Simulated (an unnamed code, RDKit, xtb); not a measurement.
# Si2HClO2F: from the formula to a structure, part 2 of 2

Only the formula Si2HClO2F is given (odd number of electrons). Aim: find the structure of lowest free energy at 298.15 K, then its properties.

xtb, the unnamed code and PySCF; isolated molecules. Earlier steps stand in the parts before.

## 9. Energies at the top level

Each finalist gets a single point at CCSD(T)/def2-SVP + MP2/def2-TZVPP - MP2/def2-SVP.

c166a, CCSD(T)/def2-SVP:

Contents of input.yaml:

```yaml
crystal:
  periodic: [false, false, false]
  atoms:
    - {symbol: Cl, position_ang: [0.606857, 3.002906, -1.269050]}
    - {symbol: F, position_ang: [-0.981383, -2.099126, -0.508125]}
    - {symbol: O, position_ang: [0.436473, -0.113108, -1.767361]}
    - {symbol: O, position_ang: [-0.837525, 0.566962, 0.133383]}
    - {symbol: Si, position_ang: [-1.026270, -0.595400, -1.076242]}
    - {symbol: Si, position_ang: [0.652532, 1.061468, -0.543797]}
    - {symbol: H, position_ang: [-2.220006, -0.468484, -1.921747]}
basis:
  gaussian: {orbitals: def2-SVP}
correlation: {method: ccsd_t, frozen_orbitals: {Si: 5, F: 1, Cl: 5, H: 0, O: 1}}
scf: {omitted_lower_state_checks: [cluster_reference]}
total_charge: 0
magnetization: {spin_polarized: true, initial_magnetization: 1}
```

The run is started by

```console
$ dft run input.yaml --threads 2 --pin off --max-ram 4350MiB --events-out events.jsonl --progress --plain --runs-dir runs
```

The log of the run, shortened:

```text
Warning: RAYON_NUM_THREADS=2 ignored (pool sized by the plan → 2); use --threads N
Functional definition: HF
  name "HF"
[...]
920 factors; integrals over basis functions are off by at most 1.0e-3 eV
[...]
mean field -35015.76855852 eV, -1286.8057599851 hartree, gradient 2.5e-6 eV, S^2 0.754230; 0 other end points of the search recorded, 0 dependent functions left out
18 core orbitals not correlated: weight in the atoms' cores, before any rotation towards them, 1.000 or more for the frozen orbitals, at most 0.000 for the correlated occupied ones
reference -35015.76855852 eV, -1286.8057599851 hartree; 18, 17 occupied and 65, 66 virtual orbitals, 920 factors
second order -22.83062257 eV of doubles, -0.00000000 eV of singles
cycle   1  -22.83694121 eV  change   -6.3e-3 eV  update   1.2e-1
[...]
cycle  10  -23.52546893 eV  change    5.7e-6 eV  update   1.9e-5
perturbative correction -0.56735926 eV, -0.0208500681 hartree
Total energy: -35039.86138671 eV, -1287.6911550904 hartree
Checks for a lower state left out: cluster_reference
```

It took 18 s on 2 threads of Intel Xeon Platinum 8488C (Sapphire Rapids), shared host; peak memory 0.81 GiB.

## 10. c166a at MP2/def2-TZVPP

Changes to input.yaml since step 9:

```diff
@@ -11,6 +11,9 @@
 basis:
-  gaussian: {orbitals: def2-SVP}
-correlation: {method: ccsd_t, frozen_orbitals: {Si: 5, F: 1, Cl: 5, H: 0, O: 1}}
-scf: {omitted_lower_state_checks: [cluster_reference]}
-total_charge: 0
-magnetization: {spin_polarized: true, initial_magnetization: 1}
+  gaussian:
+    orbitals: def2-TZVPP
+magnetization:
+  spin_polarized: true
+  initial_magnetization: 1
+correlation:
+  method: mp2
+  frozen_orbitals: {Si: 5, F: 1, Cl: 5, H: 0, O: 1}
```

The run is started by

```console
$ dft run input.yaml --threads 2 --pin off --max-ram 4350MiB --events-out events.jsonl --progress --plain --runs-dir runs
```

The log of the run:

```text
Warning: RAYON_NUM_THREADS=2 ignored (pool sized by the plan → 2); use --threads N
[... 2 set-up lines as earlier in the session ...]
  exchange = exact_x
  correlation = 0
1434 factors; integrals over basis functions are off by at most 8.2e-4 eV
mean field evaluation 1: about -35029.2983 eV, gradient 3.9e1 eV
mean field evaluation 2: about -35029.3056 eV, gradient 3.9e1 eV
mean field evaluation 4: about -35035.0605 eV, gradient 3.0e0 eV
mean field evaluation 8: about -35035.1819 eV, gradient 2.0e-1 eV
mean field -35035.18282008 eV, -1287.5192209382 hartree, gradient 4.2e-6 eV, S^2 0.754989; 0 other end points of the search recorded, 0 dependent functions left out
18 core orbitals not correlated: weight in the atoms' cores, before any rotation towards them, 1.000 or more for the frozen orbitals, at most 0.000 for the correlated occupied ones
reference -35035.18282008 eV, -1287.5192209382 hartree; 18, 17 occupied and 197, 198 virtual orbitals, 1434 factors
second order -29.97905862 eV of doubles, -0.00000000 eV of singles
Total energy: -35065.16187870 eV, -1288.6209310220 hartree
```

Run time: 7.5 s. Hardware: 2 threads of Intel Xeon Platinum 8488C (Sapphire Rapids), shared host; peak memory 0.73 GiB.

## 11. c089a at CCSD(T)/def2-SVP

Contents of input.yaml:

```yaml
crystal:
  periodic: [false, false, false]
  atoms:
    - symbol: Cl
      position_ang: [-2.977504, 0.961272, -1.766014]
    - symbol: F
      position_ang: [-1.670207, -1.519215, -0.869014]
    - symbol: O
      position_ang: [0.042066, 0.187752, -2.157100]
    - symbol: O
      position_ang: [-0.468348, 0.739011, 0.111143]
    - symbol: Si
      position_ang: [-1.290589, 0.011896, -1.155704]
    - symbol: Si
      position_ang: [0.917084, 0.953267, -0.887708]
    - symbol: H
      position_ang: [2.088207, 0.127801, -0.423555]
basis:
  gaussian:
    orbitals: def2-SVP
magnetization:
  spin_polarized: true
  initial_magnetization: 1
correlation:
  method: ccsd_t
  frozen_orbitals: {Si: 5, F: 1, Cl: 5, H: 0, O: 1}
scf:
  omitted_lower_state_checks: [cluster_reference]
```

The run is started by

```console
$ dft run input.yaml --threads 2 --pin off --max-ram 4350MiB --events-out events.jsonl --progress --plain --runs-dir runs
```

The log of the run, shortened:

```text
Warning: RAYON_NUM_THREADS=2 ignored (pool sized by the plan → 2); use --threads N
[... 2 set-up lines as earlier in the session ...]
[...]
920 factors; integrals over basis functions are off by at most 1.0e-3 eV
[...]
mean field -35015.67318910 eV, -1286.8022552237 hartree, gradient 2.8e-6 eV, S^2 0.754814; 0 other end points of the search recorded, 0 dependent functions left out
18 core orbitals not correlated: weight in the atoms' cores, before any rotation towards them, 1.000 or more for the frozen orbitals, at most 0.000 for the correlated occupied ones
reference -35015.67318910 eV, -1286.8022552237 hartree; 18, 17 occupied and 65, 66 virtual orbitals, 920 factors
second order -22.82879811 eV of doubles, -0.00000000 eV of singles
cycle   1  -22.84396205 eV  change   -1.5e-2 eV  update   1.2e-1
[...]
cycle  10  -23.52927813 eV  change    1.3e-5 eV  update   2.4e-5
perturbative correction -0.56210393 eV, -0.0206569385 hartree
Total energy: -35039.76457117 eV, -1287.6875971849 hartree
Checks for a lower state left out: cluster_reference
```

It took 18 s on 2 threads of Intel Xeon Platinum 8488C (Sapphire Rapids), shared host; peak memory 0.81 GiB.

## 12. Free energies and the winner

Energies in kcal/mol from c166a; G adds the thermal terms to the CCSD(T)/def2-SVP + MP2/def2-TZVPP - MP2/def2-SVP energy. The columns left of the relaxed level are at the tight-binding geometries.

```
label                        SMILES     spin  GFN2-xTB  HF/STO-3G  r2SCAN-D4/def2-SVP  B3LYP-D3(BJ)/def2-SVP  HF/def2-SVP  MP2/def2-SVP  CCSD(T)/def2-SVP + MP2/def2-TZVPP - MP2/def2-SVP    G  share at equilibrium     T1
c166a  [F][SiH]1[O][Si]([Cl])[O]1 ‡  doublet       0.0        0.0                 0.0                    0.0          0.0           0.0                                               0.0  0.0                96.3 %  0.015
c089a  [F][Si]1([Cl])[O][SiH][O]1 ‡  doublet       5.0        5.5                 2.8                    2.9          2.2           2.2                                               2.5  2.1                 2.6 %  0.015
c995c  [F][Si]1[O][SiH]([Cl])[O]1 ‡  doublet       5.5        5.3                 4.2                    3.6          3.1           2.8                                               3.1  3.0                 0.6 %  0.015
c995b  [F][Si]1[O][SiH]([Cl])[O]1 ‡  doublet       6.0        6.9                 4.6                    3.7          3.2           2.8                                               3.1  3.1                 0.5 %  0.015
```

‡ marks the bonded skeleton alone, with all bonds drawn single: no Lewis structure was assigned that passes a check against the bond lengths.

Lowest found: c166a, `[F][SiH]1[O][Si]([Cl])[O]1` ‡, a doublet of point group Cs. Bond lengths: F2–Si5 1.608 Å, O3–Si5 1.688 Å, O4–Si5 1.688 Å, Cl1–Si6 2.073 Å, O3–Si6 1.710 Å, O4–Si6 1.710 Å, Si5–H7 1.468 Å. Some angles: F2–Si5–O3 112.8°, F2–Si5–O4 112.8°, O3–Si5–O4 90.0°, Si5–O3–Si6 90.7°, Si5–O4–Si6 90.7°, Cl1–Si6–O3 113.0°, Cl1–Si6–O4 113.0°, O3–Si6–O4 88.5°, F2–Si5–H7 107.9°, O3–Si5–H7 116.4°.

```xyz
7

Cl    0.6069    3.0029   -1.2691
F    -0.9814   -2.0991   -0.5081
O     0.4365   -0.1131   -1.7674
O    -0.8375    0.5670    0.1334
Si   -1.0263   -0.5954   -1.0762
Si    0.6525    1.0615   -0.5438
H    -2.2200   -0.4685   -1.9217
```

‡ marks the bonded skeleton alone, with all bonds drawn single: no Lewis structure was assigned that passes a check against the bond lengths.

## 13. Density, orbitals and dipole (PBE0/def2-SVPD)

Contents of input.yaml:

```yaml
crystal:
  periodic: [false, false, false]
  atoms:
    - {symbol: Cl, position_ang: [0.606857, 3.002906, -1.269050]}
    - {symbol: F, position_ang: [-0.981383, -2.099126, -0.508125]}
    - {symbol: O, position_ang: [0.436473, -0.113108, -1.767361]}
    - {symbol: O, position_ang: [-0.837525, 0.566962, 0.133383]}
    - {symbol: Si, position_ang: [-1.026270, -0.595400, -1.076242]}
    - {symbol: Si, position_ang: [0.652532, 1.061468, -0.543797]}
    - {symbol: H, position_ang: [-2.220006, -0.468484, -1.921747]}
basis:
  gaussian:
    orbitals: def2-SVPD
magnetization:
  spin_polarized: true
  initial_magnetization: 1
hamiltonian:
  xc: pbe0
output: {forces: true, orbitals: {seedname: orbitals}}
```

The run is started by

```console
$ dft run input.yaml --threads 2 --pin off --max-ram 4350MiB --events-out events.jsonl --progress --plain --runs-dir runs
```

The log of the run, shortened:

```text
Warning: RAYON_NUM_THREADS=2 ignored (pool sized by the plan → 2); use --threads N
Functional definition: PBE0
  name "PBE0"
[...]
1447 factors; integrals over basis functions are off by at most 7.1e-4 eV
[...]
mean field -35079.59904136 eV, -1289.1514869636 hartree, gradient 7.1e-5 eV, S^2 0.752076; 0 other end points of the search recorded, 0 dependent functions left out
[...]
reference -35079.59908006 eV, -1289.1514883860 hartree; 36, 35 occupied and 116, 117 virtual orbitals, 1447 factors
Total energy: -35079.59908006 eV, -1289.1514883860 hartree
Atom 0 at     0.606857     3.002906    -1.269050 Å, force     0.015409    -0.095229     0.044405 eV/Å
Atom 1 at    -0.981383    -2.099126    -0.508125 Å, force    -0.008287    -0.146183     0.046725 eV/Å
Atom 2 at     0.436473    -0.113108    -1.767361 Å, force     0.034879     0.051779     0.044858 eV/Å
Atom 3 at    -0.837525     0.566962     0.133383 Å, force     0.068743     0.033491    -0.005913 eV/Å
Atom 4 at    -1.026270    -0.595400    -1.076242 Å, force     0.060219     0.145737    -0.011573 eV/Å
Atom 5 at     0.652532     1.061468    -0.543797 Å, force    -0.136146     0.009427    -0.094779 eV/Å
Atom 6 at    -2.220006    -0.468484    -1.921747 Å, force    -0.034818     0.000978    -0.023723 eV/Å
Dipole moment:    -0.053073     0.060360    -0.057172 e Å
```

Run time: 6.3 s. Hardware: 2 threads of Intel Xeon Platinum 8488C (Sapphire Rapids), shared host; peak memory 0.62 GiB.

## 14. Frequencies after a tight-binding relaxation (GFN2-xTB)

Contents of start.xyz:

```xyz
7
c166a
Cl     0.606857     3.002906    -1.269050
F     -0.981383    -2.099126    -0.508125
O      0.436473    -0.113108    -1.767361
O     -0.837525     0.566962     0.133383
Si    -1.026270    -0.595400    -1.076242
Si     0.652532     1.061468    -0.543797
H     -2.220006    -0.468484    -1.921747
```

The run is started by

```console
$ xtb start.xyz --gfn 2 --ohess tight --uhf 1
```

The log of the run, shortened:

```text
* xtb version 6.7.1
[...]
          :  # basis functions                  43          :
[...]
          :  # electrons                        35          :
[...]
          :  Hamiltonian                  GFN2-xTB          :
[...]
          :  net charge                          0          :
          :  unpaired electrons                  1          :
[...]
   *** convergence criteria satisfied after 15 iterations ***
[...]
   *** GEOMETRY OPTIMIZATION CONVERGED AFTER 8 ITERATIONS ***
[...]
   *** convergence criteria satisfied after 3 iterations ***
[...]
         ::                     SUMMARY                     ::
         :::::::::::::::::::::::::::::::::::::::::::::::::::::
         :: total energy             -21.581802903966 Eh    ::
         :: gradient norm              0.000113118600 Eh/a0 ::
         :: HOMO-LUMO gap              3.201610748339 eV    ::
         ::.................................................::
         :: SCC energy               -21.657280799143 Eh    ::
         :: -> isotropic ES            0.104494838513 Eh    ::
         :: -> anisotropic ES         -0.013830827207 Eh    ::
         :: -> anisotropic XC         -0.011523710208 Eh    ::
         :: -> dispersion             -0.006016685544 Eh    ::
         :: repulsion energy           0.075477895177 Eh    ::
         :: add. restraining           0.000000000000 Eh    ::
         :: total charge              -0.000000000000 e     ::
         :::::::::::::::::::::::::::::::::::::::::::::::::::::
[...]
        18        1.0000           -0.3558881              -9.6842 (HOMO)
        19                         -0.2382316              -6.4826 (LUMO)
[...]
     #   Z          covCN         q      C6AA      α(0)
     1  17 Cl       0.805    -0.093   101.949    15.446
     2   9 F        0.705    -0.245    11.725     4.043
     3   8 O        1.536    -0.490    22.758     6.435
     4   8 O        1.536    -0.490    22.758     6.435
     5  14 Si       4.069     0.734    91.210    18.262
     6  14 Si       3.240     0.620   127.512    23.421
     7   1 H        0.926    -0.036     3.769     3.036
[...]
          | TOTAL ENERGY              -21.581802904015 Eh   |
          | TOTAL ENTHALPY            -21.551826353703 Eh   |
          | TOTAL FREE ENERGY         -21.592049721107 Eh   |
          | GRADIENT NORM               0.000114249092 Eh/α |
[...]
```

## 15. The cation at the same geometry (PBE0/def2-SVPD)

Changes to input.yaml since step 13:

```diff
@@ -1 +1,4 @@
+basis:
+  gaussian:
+    orbitals: def2-SVPD
 crystal:
@@ -10,10 +13,4 @@
     - {symbol: H, position_ang: [-2.220006, -0.468484, -1.921747]}
-basis:
-  gaussian:
-    orbitals: def2-SVPD
-magnetization:
-  spin_polarized: true
-  initial_magnetization: 1
+total_charge: 1
 hamiltonian:
   xc: pbe0
-output: {forces: true, orbitals: {seedname: orbitals}}
```

The run is started by

```console
$ dft run input.yaml --threads 2 --pin off --max-ram 4350MiB --events-out events.jsonl --progress --plain --runs-dir runs
```

The log of the run:

```text
Warning: RAYON_NUM_THREADS=2 ignored (pool sized by the plan → 2); use --threads N
[... 2 set-up lines as earlier in the session ...]
  parameter a = 0.25
  parameter kappa = 0.804
  parameter beta = 0.06672455060314922
  exchange = (1 - a)*pbe_x(kappa = kappa, mu = beta*pi^2/3) + a*exact_x
  correlation = pbe_c(beta = beta)
1395 factors; their error is unknown
mean field evaluation 1: about -35051.8319 eV, gradient 9.9e1 eV
mean field evaluation 2: about -34963.4002 eV, gradient 2.1e2 eV
mean field evaluation 4: about -35069.0335 eV, gradient 1.9e1 eV
mean field evaluation 8: about -35069.6528 eV, gradient 1.6e-1 eV
mean field evaluation 16: about -35069.8964 eV, gradient 1.3e-4 eV
mean field -35069.89636290 eV, -1288.7949201071 hartree, gradient 4.3e-5 eV, S^2 0.000000; 0 other end points of the search recorded, 0 dependent functions left out
reference -35069.89640803 eV, -1288.7949217656 hartree; 35, 35 occupied and 117, 117 virtual orbitals, 1395 factors
Total energy: -35069.89640803 eV, -1288.7949217656 hartree
```

Wall time 2.6 s (2 threads of Intel Xeon Platinum 8488C (Sapphire Rapids), shared host).

Difference from the parent: 9.70 eV. Only this spin of the product was run; a higher spin can lie lower.

## 16. The anion at the same geometry (PBE0/def2-SVPD)

Changes to input.yaml since step 15:

```diff
@@ -1,4 +1 @@
-basis:
-  gaussian:
-    orbitals: def2-SVPD
 crystal:
@@ -13,4 +10,6 @@
     - {symbol: H, position_ang: [-2.220006, -0.468484, -1.921747]}
-total_charge: 1
-hamiltonian:
-  xc: pbe0
+basis:
+  gaussian: {orbitals: def2-SVPD}
+total_charge: -1
+hamiltonian: {xc: pbe0}
+scf: {lower_state_search: off}
```

The run is started by

```console
$ dft run input.yaml --threads 2 --pin off --max-ram 4350MiB --events-out events.jsonl --progress --plain --runs-dir runs
```

The log of the run, shortened:

```text
Warning: RAYON_NUM_THREADS=2 ignored (pool sized by the plan → 2); use --threads N
[... 2 set-up lines as earlier in the session ...]
[...]
1395 factors; their error is unknown
[...]
mean field -35081.52200744 eV, -1289.2221546638 hartree, gradient 4.8e-6 eV, S^2 0.000000; 0 other end points of the search recorded, 0 dependent functions left out
reference -35081.52204088 eV, -1289.2221558927 hartree; 36, 36 occupied and 116, 116 virtual orbitals, 1395 factors
Total energy: -35081.52204088 eV, -1289.2221558927 hartree
Checks for a lower state left out: stability, starts, cluster_reference, orbital_swaps, neighbouring_geometries, increment
```

Run time: 1.8 s. Hardware: 2 threads of Intel Xeon Platinum 8488C (Sapphire Rapids), shared host.

Parent less the species with the added electron: 1.92 eV.

## 17. The quartet at the same geometry (PBE0/def2-SVPD)

Contents of input.yaml:

```yaml
crystal:
  periodic: [false, false, false]
  atoms:
    - symbol: Cl
      position_ang: [0.606857, 3.002906, -1.269050]
    - symbol: F
      position_ang: [-0.981383, -2.099126, -0.508125]
    - symbol: O
      position_ang: [0.436473, -0.113108, -1.767361]
    - symbol: O
      position_ang: [-0.837525, 0.566962, 0.133383]
    - symbol: Si
      position_ang: [-1.026270, -0.595400, -1.076242]
    - symbol: Si
      position_ang: [0.652532, 1.061468, -0.543797]
    - symbol: H
      position_ang: [-2.220006, -0.468484, -1.921747]
basis:
  gaussian:
    orbitals: def2-SVPD
hamiltonian:
  xc: {name: PBE0}
magnetization:
  spin_polarized: true
  initial_magnetization: 3
```

The run is started by

```console
$ dft run input.yaml --threads 2 --pin off --max-ram 4350MiB --events-out events.jsonl --progress --plain --runs-dir runs
```

The log of the run, shortened:

```text
Warning: RAYON_NUM_THREADS=2 ignored (pool sized by the plan → 2); use --threads N
[... 7 set-up lines as earlier in the session ...]
1447 factors; integrals over basis functions are off by at most 7.1e-4 eV
mean field evaluation 1: about -35059.0231 eV, gradient 5.5e1 eV
mean field evaluation 2: about -34975.6917 eV, gradient 1.4e2 eV
mean field evaluation 4: about -35068.1920 eV, gradient 2.7e1 eV
mean field evaluation 8: about -35072.2035 eV, gradient 1.3e0 eV
mean field evaluation 16: about -35072.2446 eV, gradient 2.2e-2 eV
mean field evaluation 32: about -35072.2446 eV, gradient 2.5e-4 eV
mean field evaluation 64: about -35071.4781 eV, gradient 7.5e0 eV
mean field -35072.24460615 eV, -1288.8812164546 hartree, gradient 1.1e-5 eV, S^2 3.762441; 6 other end points of the search recorded, 0 dependent functions left out
reference -35072.24464470 eV, -1288.8812178715 hartree; 37, 34 occupied and 115, 118 virtual orbitals, 1447 factors
Total energy: -35072.24464470 eV, -1288.8812178715 hartree
```

Run time: 17 s. Hardware: 2 threads of Intel Xeon Platinum 8488C (Sapphire Rapids), shared host; peak memory 0.64 GiB.

It lies 7.35 eV above the doublet.

## 18. Outcome

The summary covers parts 1 to 2.

```
                                                        quantity                                                                      value
                                          lowest structure found                                  [F][SiH]1[O][Si]([Cl])[O]1 ‡, doublet, Cs
                                                   next finalist            [F][Si]1([Cl])[O][SiH][O]1 ‡, doublet, 2.1 kcal/mol higher in G
                       share at equilibrium, among the finalists                                                                     96.3 %
                                                          funnel  123 starts, 76 minima at GFN2-xTB, 17 screening runs, 4 relaxed, 4 ranked
harmonic wavenumbers, lowest and highest (B3LYP-D3(BJ)/def2-SVP)                                                           92 and 2349 cm⁻¹
                             rotational constants, same geometry                                               0.2294, 0.03472, 0.0335 cm⁻¹
                                  dipole moment (PBE0/def2-SVPD)                                                                     0.47 D
             HOMO energy (highest over α and β) (PBE0/def2-SVPD)                                                                   -7.54 eV
              LUMO energy (lowest over α and β) (PBE0/def2-SVPD)                                                                   -3.71 eV
              vertical ionisation energy (to the singlet cation)                                                                    9.70 eV
                                      vertical electron affinity                                                                    1.92 eV
                                   vertical quartet less doublet                                                                   +7.35 eV
```

In words: The search ends on `[F][SiH]1[O][Si]([Cl])[O]1` ‡. The margin, 2.1 kcal/mol, is modest. HF/STO-3G, r2SCAN-D4/def2-SVP, B3LYP-D3(BJ)/def2-SVP, HF/def2-SVP and MP2/def2-SVP already put its bonding pattern lowest among the structures in one piece; GFN2-xTB favours the doublet O=[SiH]O[Si](F)Cl (c760b, not a finalist). 31 minima inside the window were never screened. Lowest found is not proven lowest: the search is finite, and each finalist counts with one conformer. Patterns outside the rules of the enumeration were met only by chance.

‡ marks the bonded skeleton alone, with all bonds drawn single: no Lewis structure was assigned that passes a check against the bond lengths.
